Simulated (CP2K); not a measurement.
**AM1 run of C2H4AlCl (SMILES [Cl][Al]1[CH2][CH2]1)**

Aim: the vertical ionisation energy of C2H4AlCl at AM1, from 2 runs. 

The calculation is run with CP2K 2026.2.

1 further run of the same task is left out (it didn't finish).

**1. The molecule**

C2H4AlCl has 8 atoms, charge 0, and is taken as a singlet. SMILES: `[Cl][Al]1[CH2][CH2]1`. The shape comes from GFN2-xTB, which is rough for such elements, and wasn't checked as a minimum.

Bond lengths: Cl1–Al2 2.018 Å, Al2–C3 1.941 Å, Al2–C4 1.940 Å, C3–H5 1.088 Å, C3–H6 1.088 Å, C4–H7 1.088 Å, C4–H8 1.089 Å. Angles: Cl1–Al2–C3 154.7°, Cl1–Al2–C4 154.8°, C3–Al2–C4 50.5°, Al2–C3–H5 124.9°, Al2–C3–H6 125.6°, Al2–C4–H7 125.6°, Al2–C4–H8 124.9°, H5–C3–H6 107.3°, H7–C4–H8 107.3°. A long bond or contact: C3–C4 1.656 Å.

**2. Energy and gradient at AM1**

The input, molecule.inp:

```
&global
 project_name molecule
 run_type ENERGY_FORCE
 print_level MEDIUM
&end global
&force_eval
 method QUICKSTEP
 &dft
  &qs
   method AM1
   eps_default 1.0E-10
   &se
    &coulomb
     cutoff [angstrom] 50
     rc_range [angstrom] 0
    &end coulomb
    &exchange
     cutoff [angstrom] 50
     rc_range [angstrom] 0
    &end exchange
   &end se
  &end qs
  ! cluster boundary conditions
  &poisson
   periodic NONE
   poisson_solver ANALYTIC
  &end poisson
  &scf
   scf_guess ATOMIC
   eps_scf 1.0E-07
   max_scf 80
   added_mos 8
   &diagonalization
    algorithm STANDARD
   &end diagonalization
   &mixing
    method DIRECT_P_MIXING
    alpha 0.4
   &end mixing
  &end scf
  ! extra output
  &print
   &moments
    periodic F
    reference COM
    max_moment 1
   &end moments
   &mo ON
    energies T
    occupation_numbers T
    ndigits 6
    &each
     qs_scf 0
    &end each
    add_last NUMERIC
   &end mo
   &hirshfeld OFF
   &end hirshfeld
  &end print
 &end dft
 ! structure
 &subsys
  ! vacuum box
  &cell
   abc 10.4 10.7 12.5
   periodic NONE
  &end cell
  &coord
   UNIT bohr
   Cl     0.1053333    -2.0338177     5.9635410
   Al     0.0407614    -0.8046076     2.3538429
   C      0.4548382     1.6826499    -0.3087624
   C     -0.4828439    -1.1484433    -1.2590111
   H      2.2531016     2.2063497    -1.1589690
   H     -0.9050843     3.1425579    -0.8051556
   H      0.8466351    -1.9816802    -2.5883957
   H     -2.3127413    -1.0630087    -2.1970901
  &end coord
  &topology
   &center_coordinates
   &end center_coordinates
  &end topology
 &end subsys
 &print
  &forces ON
  &end forces
 &end print
&end force_eval
```

The run is started by

```sh
OMP_NUM_THREADS=1 cp2k.psmp -i molecule.inp -o molecule.out
```

The program printed:

```text
CP2K| version string:                                       CP2K version 2026.2
[...]
 GLOBAL| Method name                                                        CP2K
[...]
 GLOBAL| Run type                                                   ENERGY_FORCE
[...]
                             - Atoms:                                          8
[...]
                             - Spherical basis functions:                     20
[...]
 Number of electrons:                                                         22
[...]
     1 P_Mix/Diag. 0.40E+00    0.0     0.75208790       -22.1637212021 -2.22E+01
[...]
    20 DIIS/Diag.  0.37E-07    0.0     0.00000008       -26.9690918598 -9.59E-14
  *** SCF run converged in    20 steps ***
  Core-core repulsion energy [eV]:                           1021.50751027723049
  Core Hamiltonian energy [eV]:                             -1163.35592599602501
  Two-electron integral energy [eV]:                        -1184.03579028311810
  Electronic energy [eV]:                                   -1755.37382113758417
  Total energy [eV]:                                         -733.86631086035356
  Atomic reference energy [eV]:                               734.39908754814792
  Heat of formation [kcal/mol]:                                12.28612326602807
[...]
 SE_DIPOLE| Moment [Debye]          0.00638456      -0.09500134       0.28350334
 SE_DIPOLE| Derivative [a.u.]       0.00000000       0.00000000       0.00000000
 ENERGY| Total FORCE_EVAL ( QS ) energy [hartree]            -26.969091859822310
 FORCES| Atomic forces [hartree/bohr]
 FORCES|   Atom     x               y               z               |f|
 FORCES|      1 -6.66194704E-04  1.24613973E-02 -3.66468757E-02   3.87133535E-02
 FORCES|      2 -9.84120173E-04  2.00691647E-02 -5.86636559E-02   6.20093895E-02
 FORCES|      3 -2.44929696E-02 -9.04450782E-02  1.21672152E-02   9.44894642E-02
 FORCES|      4  2.55490549E-02  6.44773764E-02  6.37638876E-02   9.42120992E-02
 FORCES|      5  1.21644815E-02 -8.58232564E-04  4.80615570E-03   1.31076430E-02
 FORCES|      6 -9.66347981E-03  5.43746460E-03  7.33124928E-03   1.32927078E-02
 FORCES|      7  9.71608541E-03 -8.73901717E-03  2.29069570E-03   1.32672538E-02
 FORCES|      8 -1.16228576E-02 -2.40307514E-03  4.95132815E-03   1.28600637E-02
 FORCES| Sum     1.04083409E-16  8.32667268E-17  4.16333634E-17
 FORCES| Total atomic force                                       1.39642546E-16
[...]
```

It took 0.42 s on 1 thread of Arm Neoverse N1, shared host; peak memory 0.14 GiB.

**3. The doublet cation**

The input, job.inp:

```
&GLOBAL
   PROJECT job
   RUN_TYPE ENERGY_FORCE
   PRINT_LEVEL MEDIUM
&END GLOBAL
&FORCE_EVAL
   METHOD Quickstep
   &DFT
      CHARGE 1
      MULTIPLICITY 2
      LSD T
      &QS
         METHOD AM1
         EPS_DEFAULT 1.0E-10
         &SE
            &COULOMB
               CUTOFF [angstrom] 50
               RC_RANGE [angstrom] 0
            &END COULOMB
            &EXCHANGE
               CUTOFF [angstrom] 50
               RC_RANGE [angstrom] 0
            &END EXCHANGE
         &END SE
      &END QS
      &POISSON
         PERIODIC NONE
         POISSON_SOLVER ANALYTIC
      &END POISSON
      &SCF
         SCF_GUESS ATOMIC
         EPS_SCF 1.0E-07
         MAX_SCF 150
         &DIAGONALIZATION
            ALGORITHM STANDARD
         &END DIAGONALIZATION
         &MIXING
            METHOD DIRECT_P_MIXING
            ALPHA 0.4
         &END MIXING
      &END SCF
      &PRINT
         &MOMENTS
            PERIODIC F
            REFERENCE COM
            MAX_MOMENT 1
         &END MOMENTS
         &MO ON
            ENERGIES T
            OCCUPATION_NUMBERS T
            NDIGITS 6
            &EACH
               QS_SCF 0
            &END EACH
            ADD_LAST NUMERIC
         &END MO
         &HIRSHFELD OFF
         &END HIRSHFELD
      &END PRINT
   &END DFT
   &SUBSYS
      &CELL
         ABC 10.4 10.7 12.5
         PERIODIC NONE
      &END CELL
      &COORD
         UNIT bohr
         Cl     0.1053333    -2.0338177     5.9635410
         Al     0.0407614    -0.8046076     2.3538429
         C      0.4548382     1.6826499    -0.3087624
         C     -0.4828439    -1.1484433    -1.2590111
         H      2.2531016     2.2063497    -1.1589690
         H     -0.9050843     3.1425579    -0.8051556
         H      0.8466351    -1.9816802    -2.5883957
         H     -2.3127413    -1.0630087    -2.1970901
      &END COORD
      &TOPOLOGY
         &CENTER_COORDINATES
         &END CENTER_COORDINATES
      &END TOPOLOGY
   &END SUBSYS
   &PRINT
      &FORCES ON
      &END FORCES
   &END PRINT
&END FORCE_EVAL
```

The run is started by

```sh
OMP_NUM_THREADS=1 cp2k.psmp -i job.inp -o job.out
```

The program printed:

```text
CP2K| version string:                                       CP2K version 2026.2
[...]
 GLOBAL| Method name                                                        CP2K
[...]
 GLOBAL| Run type                                                   ENERGY_FORCE
[...]
                             - Atoms:                                          8
[...]
                             - Spherical basis functions:                     20
[...]
 Number of electrons:                                                         11
[...]
     1 P_Mix/Diag. 0.40E+00    0.0     0.37378520       -21.7220416382 -2.17E+01
[...]
    42 DIIS/Diag.  0.57E-07    0.0     0.00000010       -26.6524378893 -4.97E-14
  *** SCF run converged in    42 steps ***
  Core-core repulsion energy [eV]:                           1021.50751027723049
  Core Hamiltonian energy [eV]:                             -1137.96303222390634
  Two-electron integral energy [eV]:                        -1217.58839234647212
  Electronic energy [eV]:                                   -1746.75722839714240
  Total energy [eV]:                                         -725.24971811991213
  Atomic reference energy [eV]:                               734.39908754814792
  Heat of formation [kcal/mol]:                               210.98948804820333
[...]
 SE_DIPOLE| Moment [Debye]          0.07358502      -1.41301460       4.13484572
 SE_DIPOLE| Derivative [a.u.]       0.00000000       0.00000000       0.00000000
 ENERGY| Total FORCE_EVAL ( QS ) energy [hartree]            -26.652437889342117
 FORCES| Atomic forces [hartree/bohr]
 FORCES|   Atom     x               y               z               |f|
 FORCES|      1 -9.34251920E-04  1.77755410E-02 -5.21629366E-02   5.51163737E-02
 FORCES|      2  2.59591629E-04 -5.65240432E-03  1.60982095E-02   1.70636870E-02
 FORCES|      3 -3.51803782E-02 -1.07347531E-01 -3.92515225E-02   1.19590273E-01
 FORCES|      4  3.48395978E-02  1.09328362E-01  3.35772573E-02   1.19557185E-01
 FORCES|      5  1.99661135E-02 -1.40140653E-03  1.07465928E-02   2.27178099E-02
 FORCES|      6 -1.52105586E-02  8.83123266E-03  1.48395421E-02   2.30122527E-02
 FORCES|      7  1.54694498E-02 -1.58825609E-02  5.94694271E-03   2.29548632E-02
 FORCES|      8 -1.92095641E-02 -5.65123331E-03  1.02059147E-02   2.24745297E-02
 FORCES| Sum     2.08166817E-16 -2.22044605E-16 -4.99600361E-16
 FORCES| Total atomic force                                       5.85010898E-16
[...]
```

It took 0.48 s on 1 thread of Arm Neoverse N1, shared host; peak memory 0.14 GiB.

**4. Results**

Level: AM1.

| quantity | value |
| --- | --- |
| singlet C2H4AlCl: total energy | -26.96909 Eh |
| singlet C2H4AlCl: dipole moment | 0.30 D |
| singlet C2H4AlCl: HOMO energy | -9.04 eV |
| singlet C2H4AlCl: LUMO energy | -1.09 eV |
| singlet C2H4AlCl: HOMO–LUMO gap | 7.95 eV |
| singlet C2H4AlCl: heat of formation at this unrelaxed shape | 12.3 kcal/mol |
| singlet C2H4AlCl: largest force on an atom | 4.859 eV/Å |
| doublet cation: total energy | -26.65244 Eh |
| doublet cation: HOMO energy (highest over α and β) | -15.72 eV |
| doublet cation: heat of formation at this unrelaxed shape | 211.0 kcal/mol |
| doublet cation: largest force on an atom | 6.150 eV/Å |
| vertical ionisation energy (to the doublet cation) | 8.617 eV |

In words: The vertical ionisation energy comes to 8.62 eV (199 kcal/mol). The largest force (singlet C2H4AlCl) is 4.86 eV/Å: the shape isn't a stationary point for this species at this level.
